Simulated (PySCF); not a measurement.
# CH7PSSi: core binding energies at several levels of theory, part 2 of 4

PySCF 2.14.0. Atoms count from 0. The steps go on from the part before.

**5. Core holes by ΔSCF: PBE0, X2C**

What the job is given:

```
{"job": {"kind": "xps", "xc": "PBE0"}, "charge": 0, "multiplicity": 1}
C     -2.335119     0.028894    -0.071717
S     -0.874531     0.811920     0.685970
Si     0.685274    -0.189043    -0.383373
P      2.606795     0.721952     0.387910
H     -2.369453     0.208052    -1.155846
H     -2.361176    -1.051019     0.130510
H     -3.215609     0.495894     0.389952
H      0.709131    -1.655517    -0.084586
H      0.483102    -0.029479    -1.858944
H      3.387209     0.107305    -0.641054
H      2.426164     1.932015    -0.350353
```

Method: delta-SCF UKS PBE0, pcX-2 on the ionised atom, pcseg-1 elsewhere, spin-free X2C.

Log:

```text
ground state, core basis on atom 0 (C), 134 functions
  cycle   1  E = -1073.15718947  |g| = 2.30e-01
  cycle   2  E = -1073.15650990  |g| = 2.38e-01
  cycle   3  E = -1073.17533562  |g| = 2.75e-02
  cycle   4  E = -1073.17556320  |g| = 9.86e-03
  cycle   5  E = -1073.17559493  |g| = 2.87e-03
  cycle   6  E = -1073.17559729  |g| = 7.61e-04
  cycle   7  E = -1073.17559721  |g| = 2.01e-04
  E(ground) = -1073.17507238 Eh
hole in C 1s of atom 0
  cycle   1  E = -1061.91705203  |g| = 1.51e+00
  cycle   2  E = -1060.74994791  |g| = 1.96e+00
  cycle   3  E = -1062.35956230  |g| = 4.26e-01
  cycle   4  E = -1062.46576159  |g| = 1.58e-01
  cycle   5  E = -1062.48204472  |g| = 4.02e-02
  cycle   6  E = -1062.48288883  |g| = 7.19e-03
  cycle   7  E = -1062.48293490  |g| = 3.21e-03
  cycle   8  E = -1062.48294637  |g| = 1.20e-03
  cycle   9  E = -1062.48294949  |g| = 5.06e-04
  cycle  10  E = -1062.48294967  |g| = 1.30e-04
  E(ion) = -1062.48240739 Eh   <S^2> = 0.7665   hole on atom = 1.000   binding energy = 290.962 eV
ground state, core basis on atom 1 (S), 145 functions
  cycle   1  E = -1073.31179130  |g| = 2.77e-01
  cycle   2  E = -1073.31187041  |g| = 3.12e-02
  cycle   3  E = -1073.31185858  |g| = 2.39e-02
  cycle   4  E = -1073.31197314  |g| = 5.18e-03
  cycle   5  E = -1073.31198240  |g| = 8.82e-04
  cycle   6  E = -1073.31198312  |g| = 8.72e-05
  E(ground) = -1073.31161606 Eh
hole in S 1s of atom 1
  cycle   1  E = -981.18285145  |g| = 5.13e+00
  cycle   2  E = -980.85196201  |g| = 2.31e+00
  cycle   3  E = -979.17318508  |g| = 1.79e+00
  cycle   4  E = -982.31491478  |g| = 3.06e-01
  cycle   5  E = -982.39104708  |g| = 8.38e-02
  cycle   6  E = -982.39454532  |g| = 4.21e-02
  cycle   7  E = -982.39578235  |g| = 9.75e-03
  cycle   8  E = -982.39584268  |g| = 1.78e-03
  cycle   9  E = -982.39584565  |g| = 7.38e-04
  cycle  10  E = -982.39584605  |g| = 3.14e-04
  E(ion) = -982.39542774 Eh   <S^2> = 0.7516   hole on atom = 1.000   binding energy = 2473.955 eV
hole in S 2p of atom 1
  cycle   1  E = -1066.67332326  |g| = 1.52e+00
  cycle   2  E = -1066.69322824  |g| = 1.15e+00
  cycle   3  E = -1067.09099634  |g| = 1.82e-01
  cycle   4  E = -1067.10829566  |g| = 7.73e-02
  cycle   5  E = -1067.11130021  |g| = 2.63e-02
  cycle   6  E = -1067.11166410  |g| = 1.95e-03
  cycle   7  E = -1067.11166806  |g| = 5.57e-04
  cycle   8  E = -1067.11166646  |g| = 1.53e-04
  E(ion) = -1067.11124218 Eh   <S^2> = 0.7522   hole on atom = 1.001   binding energy = 168.721 eV
  2p3/2 = 168.423 eV   2p1/2 = 169.649 eV
ground state, core basis on atom 2 (Si), 145 functions
  cycle   1  E = -1073.24110078  |g| = 2.08e-01
  cycle   2  E = -1073.24111662  |g| = 2.85e-02
  cycle   3  E = -1073.24109080  |g| = 2.53e-02
  cycle   4  E = -1073.24125483  |g| = 3.66e-03
  cycle   5  E = -1073.24126017  |g| = 4.10e-04
  E(ground) = -1073.24093044 Eh
hole in Si 1s of atom 2
  cycle   1  E = -1004.35730667  |g| = 4.39e+00
  cycle   2  E = -1004.42234209  |g| = 2.08e+00
  cycle   3  E = -1004.95674542  |g| = 8.47e-01
  cycle   4  E = -1005.39018055  |g| = 3.03e-01
  cycle   5  E = -1005.45280694  |g| = 4.77e-02
  cycle   6  E = -1005.45387966  |g| = 2.14e-02
  cycle   7  E = -1005.45420249  |g| = 2.95e-03
  cycle   8  E = -1005.45420937  |g| = 6.41e-04
  cycle   9  E = -1005.45420875  |g| = 2.53e-04
  E(ion) = -1005.45388545 Eh   <S^2> = 0.7522   hole on atom = 1.000   binding energy = 1844.579 eV
hole in Si 2p of atom 2
  cycle   1  E = -1068.96907615  |g| = 1.23e+00
  cycle   2  E = -1068.75862269  |g| = 1.15e+00
  cycle   3  E = -1069.25014935  |g| = 2.99e-01
  cycle   4  E = -1069.31077015  |g| = 7.89e-02
  cycle   5  E = -1069.31470058  |g| = 2.20e-02
  cycle   6  E = -1069.31503228  |g| = 3.25e-03
  cycle   7  E = -1069.31504078  |g| = 8.83e-04
  cycle   8  E = -1069.31504114  |g| = 4.10e-04
  E(ion) = -1069.31470943 Eh   <S^2> = 0.7543   hole on atom = 1.002   binding energy = 106.838 eV
  2p3/2 = 106.603 eV   2p1/2 = 107.219 eV
ground state, core basis on atom 3 (P), 145 functions
  cycle   1  E = -1073.26969926  |g| = 2.42e-01
  cycle   2  E = -1073.26978184  |g| = 2.22e-02
  cycle   3  E = -1073.26979969  |g| = 1.20e-02
  cycle   4  E = -1073.26982335  |g| = 2.22e-03
  cycle   5  E = -1073.26982481  |g| = 3.16e-04
  E(ground) = -1073.26932168 Eh
hole in P 1s of atom 3
  cycle   1  E = -993.20412364  |g| = 4.76e+00
  cycle   2  E = -992.11776129  |g| = 2.31e+00
  cycle   3  E = -988.86267090  |g| = 2.32e+00
  cycle   4  E = -994.31068453  |g| = 2.69e-01
  cycle   5  E = -994.32478733  |g| = 2.20e-01
  cycle   6  E = -994.34981489  |g| = 2.83e-02
  cycle   7  E = -994.35025264  |g| = 1.46e-02
  cycle   8  E = -994.35038639  |g| = 1.97e-03
  cycle   9  E = -994.35038942  |g| = 4.02e-04
  E(ion) = -994.34981913 Eh   <S^2> = 0.7518   hole on atom = 1.000   binding energy = 2147.509 eV
hole in P 2p of atom 3
  cycle   1  E = -1067.87884625  |g| = 1.36e+00
  cycle   2  E = -1066.59907334  |g| = 1.49e+00
  cycle   3  E = -1067.98296132  |g| = 5.86e-01
  cycle   4  E = -1068.25331070  |g| = 9.67e-02
  cycle   5  E = -1068.26178959  |g| = 4.29e-02
  cycle   6  E = -1068.26285458  |g| = 1.06e-02
  cycle   7  E = -1068.26292832  |g| = 2.59e-03
  cycle   8  E = -1068.26293082  |g| = 9.27e-04
  cycle   9  E = -1068.26293153  |g| = 2.91e-04
  E(ion) = -1068.26234831 Eh   <S^2> = 0.7528   hole on atom = 1.002   binding energy = 136.247 eV
  2p3/2 = 136.010 eV   2p1/2 = 136.892 eV
```

Wall time 70 s (1 thread of Arm Neoverse N1, shared host); peak memory 0.59 GiB.

Binding energies by hole, beside the orbital energy of the ground state; the difference holds orbital relaxation and, for a density functional, its self-interaction error:

| hole | stands for | environment | ΔSCF (eV; 2p as the shell's mean) | −ε (eV) | ⟨S²⟩ |
| --- | --- | --- | --- | --- | --- |
| C1s on C0 | C0 | methyl carbon bonded to S | 290.96 | 279.4 | 0.766 |
| S1s on S1 | S1 | sulfur bonded to C, Si | 2473.96 | 2429.6 | 0.752 |
| S2p on S1 | S1 | sulfur bonded to C, Si | 168.83 | 161.3 | 0.752 |
| Si1s on Si2 | Si2 | silicon bonded to P, S, 2 H | 1844.58 | 1807.4 | 0.752 |
| Si2p on Si2 | Si2 | silicon bonded to P, S, 2 H | 106.81 | 100.2 | 0.754 |
| P1s on P3 | P3 | phosphorus bonded to Si, 2 H | 2147.51 | 2106.5 | 0.752 |
| P2p on P3 | P3 | phosphorus bonded to Si, 2 H | 136.30 | 129.0 | 0.753 |

With the spin-orbit splitting: S1 2p3/2 168.42, 2p1/2 169.65 eV; Si2 2p3/2 106.60, 2p1/2 107.22 eV; P3 2p3/2 136.01, 2p1/2 136.89 eV. The table gives each 2p level as the mean over the whole 2p shell (two parts 2p3/2, one part 2p1/2), which differs a little from the single hole in the log.

**6. Core-electron binding energies: PBE, X2C**

The job, as its differences from that of step 5:

```diff
@@ -1,2 +1,2 @@
-{"job": {"kind": "xps", "xc": "PBE0"}, "charge": 0, "multiplicity": 1}
+{"job": {"kind": "xps", "xc": "PBE"}, "charge": 0, "multiplicity": 1}
 C     -2.335119     0.028894    -0.071717
```

Level: delta-SCF UKS PBE, pcX-2 on the ionised atom, pcseg-1 elsewhere, spin-free X2C.

Log:

```text
ground state, core basis on atom 0 (C), 134 functions
  cycle   1  E = -1073.04911184  |g| = 3.21e-01
  cycle   2  E = -1073.01032580  |g| = 4.83e-01
  cycle   3  E = -1073.08044750  |g| = 6.36e-02
  cycle   4  E = -1073.08175055  |g| = 2.29e-02
  cycle   5  E = -1073.08192547  |g| = 6.17e-03
  cycle   6  E = -1073.08193757  |g| = 1.65e-03
  cycle   7  E = -1073.08193969  |g| = 4.09e-04
  E(ground) = -1073.08126522 Eh
hole in C 1s of atom 0
  cycle   1  E = -1061.83733511  |g| = 1.52e+00
  cycle   2  E = -1059.12290761  |g| = 2.45e+00
  cycle   3  E = -1062.01691274  |g| = 7.12e-01
  cycle   4  E = -1062.34230088  |g| = 3.10e-01
  cycle   5  E = -1062.39701097  |g| = 1.16e-01
  cycle   6  E = -1062.40372273  |g| = 3.16e-02
  cycle   7  E = -1062.40443612  |g| = 6.87e-03
  cycle   8  E = -1062.40446975  |g| = 1.98e-03
  cycle   9  E = -1062.40447159  |g| = 5.59e-04
  cycle  10  E = -1062.40447271  |g| = 2.65e-04
  E(ion) = -1062.40378295 Eh   <S^2> = 0.7631   hole on atom = 1.000   binding energy = 290.549 eV
ground state, core basis on atom 1 (S), 145 functions
  cycle   1  E = -1073.21894240  |g| = 3.54e-01
  cycle   2  E = -1073.21897152  |g| = 4.77e-02
  cycle   3  E = -1073.21878034  |g| = 4.50e-02
  cycle   4  E = -1073.21919418  |g| = 1.13e-02
  cycle   5  E = -1073.21923119  |g| = 2.85e-03
  cycle   6  E = -1073.21923605  |g| = 4.41e-04
  E(ground) = -1073.21873929 Eh
hole in S 1s of atom 1
  cycle   1  E = -981.13111170  |g| = 5.17e+00
  cycle   2  E = -979.27950111  |g| = 2.84e+00
  cycle   3  E = -967.97351150  |g| = 3.17e+00
  cycle   4  E = -982.31000912  |g| = 2.48e-01
  cycle   5  E = -982.31031174  |g| = 2.58e-01
  cycle   6  E = -982.34941354  |g| = 6.95e-02
  cycle   7  E = -982.35224101  |g| = 1.15e-02
  cycle   8  E = -982.35231767  |g| = 4.27e-03
  cycle   9  E = -982.35232982  |g| = 2.42e-03
  cycle  10  E = -982.35233308  |g| = 3.90e-04
  E(ion) = -982.35178159 Eh   <S^2> = 0.7512   hole on atom = 1.000   binding energy = 2472.616 eV
hole in S 2p of atom 1
  cycle   1  E = -1066.59314437  |g| = 1.53e+00
  cycle   2  E = -1064.55599794  |g| = 1.95e+00
  cycle   3  E = -1066.48541107  |g| = 8.51e-01
  cycle   4  E = -1067.01391346  |g| = 1.68e-01
  cycle   5  E = -1067.01279244  |g| = 1.92e-01
  cycle   6  E = -1067.03355267  |g| = 2.32e-02
  cycle   7  E = -1067.03386286  |g| = 9.41e-03
  cycle   8  E = -1067.03393560  |g| = 2.10e-03
  cycle   9  E = -1067.03393953  |g| = 7.04e-04
  cycle  10  E = -1067.03393883  |g| = 1.40e-04
  E(ion) = -1067.03337832 Eh   <S^2> = 0.7513   hole on atom = 1.001   binding energy = 168.312 eV
  2p3/2 = 168.038 eV   2p1/2 = 169.279 eV
ground state, core basis on atom 2 (Si), 145 functions
  cycle   1  E = -1073.14780859  |g| = 2.67e-01
  cycle   2  E = -1073.14768176  |g| = 4.60e-02
  cycle   3  E = -1073.14719613  |g| = 5.48e-02
  cycle   4  E = -1073.14798760  |g| = 1.15e-02
  cycle   5  E = -1073.14803173  |g| = 1.30e-03
  cycle   6  E = -1073.14803357  |g| = 3.72e-04
  E(ground) = -1073.14761369 Eh
hole in Si 1s of atom 2
  cycle   1  E = -1004.29935026  |g| = 4.42e+00
  cycle   2  E = -1003.34900014  |g| = 2.68e+00
  cycle   3  E = -1003.97795899  |g| = 1.33e+00
  cycle   4  E = -1005.15932943  |g| = 5.91e-01
  cycle   5  E = -1005.39344449  |g| = 1.37e-01
  cycle   6  E = -1005.39974852  |g| = 8.11e-02
  cycle   7  E = -1005.40447311  |g| = 1.89e-02
  cycle   8  E = -1005.40474834  |g| = 4.53e-03
  cycle   9  E = -1005.40476132  |g| = 1.57e-03
  cycle  10  E = -1005.40476392  |g| = 4.05e-04
  E(ion) = -1005.40435909 Eh   <S^2> = 0.7516   hole on atom = 1.000   binding energy = 1843.388 eV
hole in Si 2p of atom 2
  cycle   1  E = -1068.88678164  |g| = 1.24e+00
  cycle   2  E = -1068.01761074  |g| = 1.63e+00
  cycle   3  E = -1069.04700068  |g| = 4.93e-01
  cycle   4  E = -1069.21193092  |g| = 1.83e-01
  cycle   5  E = -1069.23231892  |g| = 6.46e-02
  cycle   6  E = -1069.23522928  |g| = 1.39e-02
  cycle   7  E = -1069.23536094  |g| = 3.88e-03
  cycle   8  E = -1069.23536924  |g| = 1.78e-03
  cycle   9  E = -1069.23536996  |g| = 3.43e-04
  E(ion) = -1069.23495333 Eh   <S^2> = 0.7526   hole on atom = 1.002   binding energy = 106.469 eV
  2p3/2 = 106.226 eV   2p1/2 = 106.851 eV
ground state, core basis on atom 3 (P), 145 functions
  cycle   1  E = -1073.17659760  |g| = 3.09e-01
  cycle   2  E = -1073.17666387  |g| = 3.80e-02
  cycle   3  E = -1073.17658930  |g| = 3.05e-02
  cycle   4  E = -1073.17679718  |g| = 1.06e-02
  cycle   5  E = -1073.17683438  |g| = 1.62e-03
  cycle   6  E = -1073.17683717  |g| = 3.10e-04
  E(ground) = -1073.17618641 Eh
hole in P 1s of atom 3
  cycle   1  E = -993.14895542  |g| = 4.79e+00
  cycle   2  E = -988.86738571  |g| = 3.21e+00
  cycle   3  E = -975.08337660  |g| = 3.44e+00
  cycle   4  E = -994.15852293  |g| = 4.73e-01
  cycle   5  E = -994.05456021  |g| = 6.57e-01
  cycle   6  E = -994.30104710  |g| = 6.54e-02
  cycle   7  E = -994.30289883  |g| = 3.43e-02
  cycle   8  E = -994.30358794  |g| = 9.38e-03
  cycle   9  E = -994.30364413  |g| = 2.21e-03
  cycle  10  E = -994.30364722  |g| = 7.18e-04
  cycle  11  E = -994.30364771  |g| = 1.47e-04
  E(ion) = -994.30291107 Eh   <S^2> = 0.7514   hole on atom = 1.000   binding energy = 2146.251 eV
hole in P 2p of atom 3
  cycle   1  E = -1067.79706838  |g| = 1.37e+00
  cycle   2  E = -1065.31150301  |g| = 2.07e+00
  cycle   3  E = -1067.74266165  |g| = 7.27e-01
  cycle   4  E = -1068.17008458  |g| = 1.59e-01
  cycle   5  E = -1068.17753087  |g| = 9.71e-02
  cycle   6  E = -1068.18327050  |g| = 2.37e-02
  cycle   7  E = -1068.18364558  |g| = 8.78e-03
  cycle   8  E = -1068.18368873  |g| = 3.20e-03
  cycle   9  E = -1068.18369600  |g| = 9.17e-04
  cycle  10  E = -1068.18369481  |g| = 2.58e-04
  E(ion) = -1068.18294043 Eh   <S^2> = 0.7517   hole on atom = 1.002   binding energy = 135.873 eV
  2p3/2 = 135.645 eV   2p1/2 = 136.536 eV
```

It took 37 s on 1 thread of Arm Neoverse N1, shared host; peak memory 0.52 GiB.

The holes in one table. −ε is the ground-state orbital energy:

| hole | stands for | environment | ΔSCF (eV; 2p as the shell's mean) | −ε (eV) | ⟨S²⟩ |
| --- | --- | --- | --- | --- | --- |
| C1s on C0 | C0 | methyl carbon bonded to S | 290.55 | 270.1 | 0.763 |
| S1s on S1 | S1 | sulfur bonded to C, Si | 2472.62 | 2402.8 | 0.751 |
| S2p on S1 | S1 | sulfur bonded to C, Si | 168.45 | 154.6 | 0.751 |
| Si1s on Si2 | Si2 | silicon bonded to P, S, 2 H | 1843.39 | 1784.2 | 0.752 |
| Si2p on Si2 | Si2 | silicon bonded to P, S, 2 H | 106.43 | 94.7 | 0.753 |
| P1s on P3 | P3 | phosphorus bonded to Si, 2 H | 2146.25 | 2081.5 | 0.751 |
| P2p on P3 | P3 | phosphorus bonded to Si, 2 H | 135.94 | 122.9 | 0.752 |

With the spin-orbit splitting: S1 2p3/2 168.04, 2p1/2 169.28 eV; Si2 2p3/2 106.23, 2p1/2 106.85 eV; P3 2p3/2 135.64, 2p1/2 136.54 eV. The table gives each 2p level as the mean over the whole 2p shell (two parts 2p3/2, one part 2p1/2), which differs a little from the single hole in the log.

[end of part 2 of 4]
